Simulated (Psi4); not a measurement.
# InHF2 (SMILES [F][InH][F]) at TPSS/def2-TZVP (core potential), part 2 of 2

Psi4 1.11. The steps go on from the part before.

**3. The distorted shape, same level**

File input.json:

```json
{
 "schema_name": "qcschema_input",
 "schema_version": 1,
 "molecule": {
  "schema_name": "qcschema_molecule",
  "schema_version": 2,
  "symbols": ["F", "In", "F", "H"],
  "geometry": [-3.5056366, -2.57307566, 1.30373717, -0.22110363, -1.09417599, 0.67993858, 2.22987116, -3.20783466, 2.3799362, 0.69050593, 2.83345535, -1.86100229],
  "molecular_charge": 0,
  "molecular_multiplicity": 1,
  "fix_symmetry": "c1",
  "fix_com": true,
  "fix_orientation": true
 },
 "driver": "gradient",
 "model": {
  "method": "tpss",
  "basis": "def2-TZVP"
 },
 "keywords": {
  "puream": true,
  "e_convergence": 1e-09,
  "d_convergence": 1e-08,
  "scf_type": "pk",
  "dft_radial_points": 99,
  "dft_spherical_points": 590,
  "scf_properties": ["LOWDIN_CHARGES", "DIPOLE", "WIBERG_LOWDIN_INDICES"]
 }
}
```

On the command line:

```console
$ psi4 --qcschema input.json -n 1 --memory 2200MB
```

stdout:

```text
Psi4 1.11 release

gradient() will perform analytic gradient computation.

   => Loading Basis Set <=

    Name: DEF2-TZVP
    Role: ORBITAL
    Keyword: BASIS

    !!!  WARNING: ECP capability is in beta. Please check occupations closely.  !!!

         ---------------------------------------------------------
                                   SCF
                              RKS Reference
                        1 Threads,   2098 MiB Core
         ---------------------------------------------------------

  ==> Geometry <==

    Molecular point group: c1
    Full point group: C1

    Geometry (in Bohr), charge = 0, multiplicity = 1:

       Center              X                  Y                   Z               Mass
    ------------   -----------------  -----------------  -----------------  -----------------
         F           -3.505636600000    -2.573075660000     1.303737170000    18.998403162730
         IN          -0.221103630000    -1.094175990000     0.679938580000   114.903878776000
         F            2.229871160000    -3.207834660000     2.379936200000    18.998403162730
         H            0.690505930000     2.833455350000    -1.861002290000     1.007825032230

  Running in c1 symmetry.

  Rotational constants: A =      0.18394  B =      0.08982  C =      0.06035 [cm^-1]
  Rotational constants: A =   5514.23259  B =   2692.70750  C =   1809.31945 [MHz]
  Nuclear repulsion =  123.990780002799269

  Charge       = 0
  Multiplicity = 1
  Electrons    = 40
  Nalpha       = 20
  Nbeta        = 20

  ==> Algorithm <==

  SCF Algorithm Type is PK.
  DIIS enabled.
  MOM disabled.
  Fractional occupation disabled.
  Guess Type is SAD.
  Energy threshold   = 1.00e-09
  Density threshold  = 1.00e-08
  Integral threshold = 1.00e-12

  ==> Primary Basis <==

  Basis Set: DEF2-TZVP
    Blend: DEF2-TZVP
    Number of shells: 42
    Number of basis functions: 118
    Number of Cartesian functions: 137
    Spherical Harmonics?: true
    Max angular momentum: 3

  Core potential: DEF2-TZVP
    Number of shells: 4
    Number of ECP primitives: 18
    Number of ECP core electrons: 28
    Max angular momentum: 3

  ==> DFT Potential <==

   => LibXC <=

    Version 7.1.2

   => Composite Functional: TPSS <=

    TPSS Meta-GGA XC Functional

    Deriv               =              1
    GGA                 =           TRUE
    Meta                =           TRUE

    Exchange Hybrid     =          FALSE
    MP2 Hybrid          =          FALSE

   => Exchange Functionals <=

    1.0000   XC_MGGA_X_TPSS

   => Correlation Functionals <=

    1.0000   XC_MGGA_C_TPSS

   => LibXC Density Thresholds  <==

    XC_MGGA_C_TPSS:  1.00E-15
    XC_MGGA_X_TPSS:  1.00E-15

   => Molecular Quadrature <=

    Radial Scheme          =       TREUTLER
    Pruning Scheme         =           NONE
    Nuclear Scheme         =       TREUTLER

    Blocking Scheme        =         OCTREE
    BS radius alpha        =              1
    Pruning alpha          =              1
    Radial Points          =             99
    Spherical Points       =            590
    Total Points           =         226200
    Total Blocks           =           1732
    Max Points             =            256
    Max Functions          =            115
    Weights Tolerance      =       1.00E-15

  ==> Integral Setup <==

  Using in-core PK algorithm.
   Calculation information:
      Number of atoms:                   4
      Number of AO shells:              42
      Number of primitives:             75
      Number of atomic orbitals:       137
      Number of basis functions:       118

      Integral cutoff                 1.00e-12
      Number of threads:                 1

  Performing in-core PK
  Using 49301462 doubles for integral storage.
  We computed 328616 shell quartets total.
  Whereas there are 408156 unique shell quartets.

  ==> DiskJK: Disk-Based J/K Matrices <==

    J tasked:                  Yes
    K tasked:                   No
    wK tasked:                  No
    Memory [MiB]:             1479
    Schwarz Cutoff:          1E-12

  Cached 7.2% of DFT collocation blocks in 0.090 [GiB].

  Minimum eigenvalue in the overlap matrix is 2.7856990933E-03.
  Reciprocal condition number of the overlap matrix is 6.8799998058E-04.
    Using symmetric orthogonalization.

  ==> Pre-Iterations <==

  SCF Guess: Superposition of Atomic Densities via on-the-fly atomic UHF (no occupation information).

   -------------------------
    Irrep   Nso     Nmo
   -------------------------
     A        118     118
   -------------------------
    Total     118     118
   -------------------------

  ==> Iterations <==

                        Total Energy        Delta E     RMS |[F,P]|

   @RKS iter SAD:  -389.18783665909541   -3.89188e+02   0.00000e+00
   @RKS iter   1:  -389.97424810278414   -7.86411e-01   8.49235e-03 ADIIS/DIIS
   @RKS iter   2:  -384.57725568493925    5.39699e+00   2.93102e-02 ADIIS/DIIS
   @RKS iter   3:  -390.20048435275953   -5.62323e+00   5.52935e-03 ADIIS/DIIS
   @RKS iter   4:  -390.35920035343349   -1.58716e-01   3.00654e-03 ADIIS/DIIS
   @RKS iter   5:  -390.41265532737486   -5.34550e-02   1.78578e-03 ADIIS/DIIS
   @RKS iter   6:  -390.43130046072116   -1.86451e-02   6.69074e-04 ADIIS/DIIS
   @RKS iter   7:  -390.43250357156444   -1.20311e-03   3.46965e-04 ADIIS/DIIS
   @RKS iter   8:  -390.43467019195663   -2.16662e-03   1.13725e-04 ADIIS/DIIS
   @RKS iter   9:  -390.43487656330933   -2.06371e-04   1.72746e-05 DIIS
   @RKS iter  10:  -390.43488036049649   -3.79719e-06   2.94852e-06 DIIS
   @RKS iter  11:  -390.43488045655755   -9.60611e-08   2.71216e-07 DIIS
   @RKS iter  12:  -390.43488045687019   -3.12639e-10   4.80668e-08 DIIS
   @RKS iter  13:  -390.43488045690094   -3.07523e-11   5.31658e-09 DIIS
  Energy and wave function converged.

  ==> Post-Iterations <==

   Electrons on quadrature grid:
      Ntotal   =   40.0000191343 ; deviation = 1.913e-05

    Orbital Energies [Eh]
    ---------------------

    Doubly Occupied:

       1A    -24.373861     2A    -24.373854     3A     -4.559455
       4A     -2.999963     5A     -2.988243     6A     -2.988096
       7A     -1.056586     8A     -1.055438     9A     -0.741507
      10A     -0.741400    11A     -0.740048    12A     -0.731876
      13A     -0.727251    14A     -0.420499    15A     -0.358187
      16A     -0.341499    17A     -0.338383    18A     -0.329964
      19A     -0.324835    20A     -0.286783

    Virtual:

      21A     -0.172444    22A     -0.084834    23A     -0.018898
      24A      0.019548    25A      0.064229    26A      0.070766
      27A      0.101094    28A      0.143345    29A      0.153144
      30A      0.173995    31A      0.177619    32A      0.212356
      33A      0.259564    34A      0.299005    35A      0.466615
      36A      0.477767    37A      0.488741    38A      0.546297
      39A      0.561190    40A      0.608310    41A      0.609959
      42A      0.619454    43A      0.633678    44A      0.664759
      45A      0.734563    46A      0.752474    47A      0.754361
      48A      0.761042    49A      0.834536    50A      0.845256
      51A      0.878257    52A      0.883120    53A      0.926859
      54A      0.929168    55A      0.973864    56A      1.044469
      57A      1.177939    58A      1.438608    59A      1.452805
      60A      1.637765    61A      1.923655    62A      1.930032
      63A      1.932308    64A      1.939678    65A      1.968935
      66A      2.072605    67A      2.076261    68A      2.094238
      69A      2.118484    70A      2.136285    71A      2.156948
      72A      2.206729    73A      2.271896    74A      2.285508
      75A      2.361768    76A      2.398721    77A      2.567685
      78A      2.595451    79A      2.849592    80A      3.179336
      81A      3.184579    82A      3.195043    83A      3.261161
      84A      3.478034    85A      3.544348    86A      3.879630
      87A      3.944596    88A      6.880111    89A      6.883289
      90A      6.886190    91A      6.887959    92A      6.893541
      93A      6.894513    94A      6.896368    95A      6.897499
      96A      6.898582    97A      6.899977    98A      6.900735
      99A      6.900909   100A      6.916112   101A      6.916329
     102A      8.216062   103A      8.226114   104A      8.233519
     105A      8.251300   106A      8.344322   107A      8.383583
     108A      8.385094   109A      8.401949   110A      8.650618
     111A      8.656880   112A     37.638624   113A     38.648071
     114A     38.865172   115A     38.930896   116A     56.658766
     117A     56.732969   118A    125.041019

    Final Occupation by Irrep:
              A
    DOCC [    20 ]
    NA   [    20 ]
    NB   [    20 ]

  @RKS Final Energy:  -390.43488045690094

   => Energetics <=

    Nuclear Repulsion Energy =            123.9907800027992693
    One-Electron Energy =                -862.0402177864336863
    Two-Electron Energy =                 385.5255419812421565
    DFT Exchange-Correlation Energy =     -37.9109846545087095
    Empirical Dispersion Energy =           0.0000000000000000
    VV10 Nonlocal Energy =                  0.0000000000000000
    Total Energy =                       -390.4348804569009417

Computation Completed

Properties will be evaluated at   0.000000,   0.000000,   0.000000 [a0]

Properties computed using the SCF density matrix

 Multipole Moments:

 ------------------------------------------------------------------------------------
     Multipole            Electronic (a.u.)      Nuclear  (a.u.)        Total (a.u.)
 ------------------------------------------------------------------------------------

 L = 1.  Multiply by 2.5417464519 to convert [e a0] to [Debye]
 Dipole X            :         15.6108755          -15.4345593            0.1763162
 Dipole Y            :         72.9326842          -72.1724333            0.7602509
 Dipole Z            :        -46.0624603           45.5707682           -0.4916921
 Magnitude           :                                                    0.9224045

 ------------------------------------------------------------------------------------
  Lowdin Charges: (a.u.)
   Center  Symbol    Alpha    Beta     Spin     Total
       1     F     4.60811  4.60811  0.00000 -0.21622
       2    IN    10.27556 10.27556  0.00000  0.44887
       3     F     4.60812  4.60812  0.00000 -0.21624
       4     H     0.50820  0.50820  0.00000 -0.01641

  Total alpha = 20.00000, Total beta = 20.00000, Total charge =  0.00000

  Wiberg Bond Indices using Orthogonal Lowdin Orbitals:

  Irrep: 1 Size: 4 x 4

                 1                   2                   3                   4

    1     0.00000000000000     1.40387937204605     0.03648054555921     0.06413222647525
    2     1.40387937204605     0.00000000000000     1.40384145840488     0.87564128779576
    3     0.03648054555921     1.40384145840488     0.00000000000000     0.06413358477706
    4     0.06413222647525     0.87564128779576     0.06413358477706     0.00000000000000

  Atomic Valences:

 #  #
 Irrep: 1
      1:    1.504492144080511
      2:    3.683362118246690
      3:    1.504455588741150
      4:    1.003907099048071

	total time  =         44 seconds =       0.73 minutes

         ------------------------------------------------------------
                                   SCF GRAD
         ------------------------------------------------------------

  ==> Geometry <==

    Molecular point group: c1
    Full point group: C1

    Geometry (in Bohr), charge = 0, multiplicity = 1:

       Center              X                  Y                   Z               Mass
    ------------   -----------------  -----------------  -----------------  -----------------
         F           -3.505636600000    -2.573075660000     1.303737170000    18.998403162730
         IN          -0.221103630000    -1.094175990000     0.679938580000   114.903878776000
         F            2.229871160000    -3.207834660000     2.379936200000    18.998403162730
         H            0.690505930000     2.833455350000    -1.861002290000     1.007825032230

  Nuclear repulsion =  123.990780002799269

  ==> Basis Set <==

  Basis Set: DEF2-TZVP
    Blend: DEF2-TZVP
    Number of shells: 42
    Number of basis functions: 118
    Number of Cartesian functions: 137
    Spherical Harmonics?: true
    Max angular momentum: 3

  Core potential: DEF2-TZVP
    Number of shells: 4
    Number of ECP primitives: 18
    Number of ECP core electrons: 28
    Max angular momentum: 3

  ==> DirectJKGrad: Integral-Direct SCF Gradients <==

    Gradient:                    1
    J tasked:                  Yes
    K tasked:                   No
    wK tasked:                  No
    Integrals threads:           1
    Schwarz Cutoff:          1E-12

  ==> DFT Potential <==

   => LibXC <=

    Version 7.1.2

   => Composite Functional: TPSS <=

    TPSS Meta-GGA XC Functional

    Deriv               =              1
    GGA                 =           TRUE
    Meta                =           TRUE

    Exchange Hybrid     =          FALSE
    MP2 Hybrid          =          FALSE

   => Exchange Functionals <=

    1.0000   XC_MGGA_X_TPSS

   => Correlation Functionals <=

    1.0000   XC_MGGA_C_TPSS

   => LibXC Density Thresholds  <==

    XC_MGGA_C_TPSS:  1.00E-15
    XC_MGGA_X_TPSS:  1.00E-15

   => Molecular Quadrature <=

    Radial Scheme          =       TREUTLER
    Pruning Scheme         =           NONE
    Nuclear Scheme         =       TREUTLER

    Blocking Scheme        =         OCTREE
    BS radius alpha        =              1
    Pruning alpha          =              1
    Radial Points          =             99
    Spherical Points       =            590
    Total Points           =         226200
    Total Blocks           =           1732
    Max Points             =            256
    Max Functions          =            115
    Weights Tolerance      =       1.00E-15

  -Total Gradient:
     Atom            X                  Y                   Z
    ------   -----------------  -----------------  -----------------
       1        0.008397790520     0.000729773566     0.000458214335
       2       -0.009921231138    -0.042702710336     0.027626591409
       3       -0.007638922334     0.002499178538    -0.002547242560
       4        0.009147546415     0.039410020203    -0.025496488372

	total time  =         17 seconds =       0.28 minutes

    Psi4 run time: 0:01:01.27
```

The result, in JSON:

```text
{
 "driver": "gradient",
 "model": {
  "method": "tpss",
  "basis": "def2-TZVP"
 },
 "success": true,
 "return_result": [0.008397790520014242, 0.000729773566165548, 0.00045821433484108387, -0.009921231137872133, -0.04270271033589795, 0.027626591409037213, -0.007638922334083517, 0.002499178537650956, -0.0025472425602217075, 0.009147546414618454, 0.039410020202949536, -0.025496488371598174],
 "properties": {
  "calcinfo_nbasis": 118,
  "calcinfo_nmo": 118,
  "calcinfo_nalpha": 20,
  "calcinfo_nbeta": 20,
  "calcinfo_natom": 4,
  "nuclear_repulsion_energy": 123.99078000279927,
  "return_energy": -390.43488045690094,
  "return_gradient": [0.008397790520014242, 0.000729773566165548, 0.00045821433484108387, -0.009921231137872133, -0.04270271033589795, 0.027626591409037213, -0.007638922334083517, 0.002499178537650956, -0.0025472425602217075, 0.009147546414618454, 0.039410020202949536, -0.025496488371598174],
  "scf_one_electron_energy": -862.0402177864337,
  "scf_two_electron_energy": 385.52554198124216,
  "scf_xc_energy": -37.91098465450871,
  "scf_dipole_moment": [0.17631619848556035, 0.7602509237511299, -0.49169212443091226],
  "scf_total_energy": -390.43488045690094,
  "scf_total_gradient": [0.008397790520014242, 0.000729773566165548, 0.00045821433484108387, -0.009921231137872133, -0.04270271033589795, 0.027626591409037213, -0.007638922334083517, 0.002499178537650956, -0.0025472425602217075, 0.009147546414618454, 0.039410020202949536, -0.025496488371598174],
  "scf_iterations": 13
 }
}
```

Run time: 63 s. Hardware: 1 thread of Intel Xeon Platinum 8259CL at 2.50GHz (Skylake/Cascade Lake), shared host; peak memory 0.68 GiB.

**4. What came out**

What follows sums up all 2 parts.

Level: TPSS/def2-TZVP (core potential).

```
                                                          quantity          value
                                         first shape: total energy  -390.49918 Eh
                                        first shape: dipole moment         3.26 D
                                          first shape: HOMO energy       -8.35 eV
                                          first shape: LUMO energy       -2.62 eV
                                        first shape: HOMO–LUMO gap        5.73 eV
                             first shape: largest force on an atom     0.385 eV/Å
                                     distorted shape: total energy  -390.43488 Eh
                                    distorted shape: dipole moment         2.34 D
                                      distorted shape: HOMO energy       -7.80 eV
                                      distorted shape: LUMO energy       -4.69 eV
                                    distorted shape: HOMO–LUMO gap        3.11 eV
                         distorted shape: largest force on an atom     2.665 eV/Å
energy change with the In2–H4 bond stretched from 1.681 to 2.522 Å       1.750 eV
```

With the In2–H4 bond stretched from 1.681 to 2.522 Å the energy rises by 1.75 eV (40 kcal/mol). The first shape isn't relaxed at this level, so the change isn't measured from a minimum. The largest force (first shape) is 0.39 eV/Å: the shape isn't a stationary point for this species at this level.
